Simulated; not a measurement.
# InCl (SMILES [Cl][In]): MP2/def2-TZVPPD (core potential)

Aim: the electronic atomisation energy of InCl at MP2/def2-TZVPPD (core potential), from 3 runs. 

The results are computed with an electronic-structure code.

26 further runs of the same task are left out: 26 set aside as unsound or not needed.

## (1) The system as given

InCl has 2 atoms, charge 0, and is taken as a singlet. As SMILES, `[Cl][In]`. The coordinates come from a PBE0-D4/def2-TZVP relaxation.

Bond lengths: Cl1–In2 2.414 Å.

## (2) A single-point energy at MP2/def2-TZVPPD (core potential)

Input file job.yaml:

```yaml
crystal:
  periodic: [false, false, false]
  atoms:
    - {symbol: Cl, position_ang: [0.000000, -0.000000, -0.013930]}
    - {symbol: In, position_ang: [-0.000000, 0.000000, 2.399590]}
basis:
  gaussian:
    orbitals: def2-TZVPPD.json
correlation:
  method: mp2
  frozen_orbitals: {Cl: 5, In: 4}
accuracy: high
```

The basis set def2-TZVPPD is read from a file made from the Basis Set Exchange's data (not shown).

Run with:

```sh
$ dft run job.yaml --threads 1 --pin off --max-ram 3480MiB --events-out events.jsonl --progress --plain --runs-dir runs
```

Output:

```text
Warning: RAYON_NUM_THREADS=1 ignored (pool sized by the plan → 1); use --threads N
Functional definition: HF
  name "HF"
  exchange = exact_x
  correlation = 0
1648 factors; integrals over basis functions are off by at most 3.5e-9 eV
mean field evaluation 1: about -17654.0936 eV, gradient 1.6e1 eV
mean field evaluation 2: about -17654.1162 eV, gradient 1.6e1 eV
mean field evaluation 4: about -17655.0735 eV, gradient 1.3e0 eV
mean field evaluation 8: about -17655.0895 eV, gradient 1.4e-4 eV
mean field evaluation 16: about -17655.0895 eV, gradient 1.5e-8 eV
mean field -17655.08950739 eV, -648.8125723472 hartree, gradient 1.5e-8 eV, S^2 0.000000; 0 other end points of the search recorded, 0 dependent functions left out
9 core orbitals not correlated: weight in the atoms' cores, before any rotation towards them, 1.000 or more for the frozen orbitals, at most 0.000 for the correlated occupied ones
reference -17655.08950739 eV, -648.8125723472 hartree; 10, 10 occupied and 88, 88 virtual orbitals, 1648 factors
second order -12.42055084 eV of doubles, -0.00000000 eV of singles
Total energy: -17667.51005824 eV, -649.2690191718 hartree
```

Run time: 4.5 s. Hardware: 1 thread of Arm Neoverse V1, shared host; peak memory 0.25 GiB.

## (3) The Cl atom at the same level

Input file in.yaml:

```yaml
crystal:
  periodic: [false, false, false]
  atoms:
    - {symbol: Cl, position_ang: [0.000000, 0.000000, 0.000000]}
basis:
  gaussian:
    orbitals: def2-TZVPPD.json
total_charge: 0
magnetization:
  spin_polarized: true
  initial_magnetization: 1
correlation:
  method: mp2
  frozen_orbitals: {Cl: 5}
accuracy: high
```

The basis set def2-TZVPPD is read from a file made from the Basis Set Exchange's data (not shown).

Run with:

```sh
$ dft run in.yaml --threads 1 --pin off --max-ram 3480MiB --events-out events.jsonl --progress --plain --runs-dir runs
```

Output, cut to the lines that bear on the results:

```text
Warning: RAYON_NUM_THREADS=1 ignored (pool sized by the plan → 1); use --threads N
Functional definition: HF
  name "HF"
[...]
487 factors; integrals over basis functions are off by at most 2.9e-9 eV
[...]
mean field -12503.01071731 eV, -459.4771690159 hartree, gradient 2.3e-8 eV, S^2 0.760026; 4 other end points of the search recorded, 0 dependent functions left out
5 core orbitals not correlated: weight in the atoms' cores, before any rotation towards them, 1.000 or more for the frozen orbitals, at most 0.000 for the correlated occupied ones
reference -12503.01071731 eV, -459.4771690159 hartree; 4, 3 occupied and 42, 43 virtual orbitals, 487 factors
second order -4.34105054 eV of doubles, -0.00000000 eV of singles
Total energy: -12507.35176784 eV, -459.6366996807 hartree
```

Wall time 0.62 s (1 thread of Arm Neoverse V1, shared host).

## (4) The In atom at the same level

Input file molecule.yaml:

```yaml
crystal:
  periodic: [false, false, false]
  atoms:
    - {symbol: In, position_ang: [0.000000, 0.000000, 0.000000]}
basis:
  gaussian: {orbitals: def2-TZVPPD.json}
magnetization: {spin_polarized: true, initial_magnetization: 1}
correlation: {method: mp2, frozen_orbitals: {In: 4}}
accuracy: high
```

The basis set def2-TZVPPD is read from a file made from the Basis Set Exchange's data (not shown).

Run with:

```sh
$ dft run molecule.yaml --threads 1 --pin off --max-ram 3480MiB --events-out events.jsonl --progress --plain --runs-dir runs
```

Output:

```text
Warning: RAYON_NUM_THREADS=1 ignored (pool sized by the plan → 1); use --threads N
Functional definition: HF
  name "HF"
  exchange = exact_x
  correlation = 0
565 factors; integrals over basis functions are off by at most 2.3e-9 eV
mean field evaluation 1: about -5148.4601 eV, gradient 2.7e0 eV
mean field evaluation 2: about -5148.4628 eV, gradient 2.7e0 eV
mean field evaluation 4: about -5148.6694 eV, gradient 2.4e-1 eV
mean field evaluation 8: about -5148.6688 eV, gradient 5.5e-7 eV
mean field evaluation 16: about -5148.6747 eV, gradient 3.3e-1 eV
mean field evaluation 32: about -5148.6688 eV, gradient 4.6e-5 eV
mean field -5148.66882828 eV, -189.2100895462 hartree, gradient 8.2e-8 eV, S^2 0.763233; 3 other end points of the search recorded, 0 dependent functions left out
4 core orbitals not correlated: weight in the atoms' cores, before any rotation towards them, 1.000 or more for the frozen orbitals, at most 0.000 for the correlated occupied ones
reference -5148.66882828 eV, -189.2100895462 hartree; 7, 6 occupied and 45, 46 virtual orbitals, 565 factors
second order -6.77362303 eV of doubles, -0.00000000 eV of singles
Total energy: -5155.44245130 eV, -189.4590156010 hartree
```

Wall time 0.83 s (1 thread of Arm Neoverse V1, shared host); peak memory 0.091 GiB.

## (5) Outcome

Level: MP2/def2-TZVPPD (core potential), 9 core orbitals frozen.

| quantity | value |
| --- | --- |
| molecule: total energy | -649.26902 Eh |
| molecule: correlation energy (9 core orbitals frozen) | -456.4 mEh |
| Cl atom: total energy | -459.63670 Eh |
| Cl atom: correlation energy (5 core orbitals frozen) | -159.5 mEh |
| Cl atom: ⟨S²⟩ of the reference determinant | 0.760 |
| In atom: total energy | -189.45902 Eh |
| In atom: correlation energy (4 core orbitals frozen) | -248.9 mEh |
| In atom: ⟨S²⟩ of the reference determinant | 0.763 |
| electronic atomisation energy | 4.716 eV |

Taking the molecule apart into free atoms costs 4.72 eV (109 kcal/mol), before zero-point energy and without spin-orbit coupling.
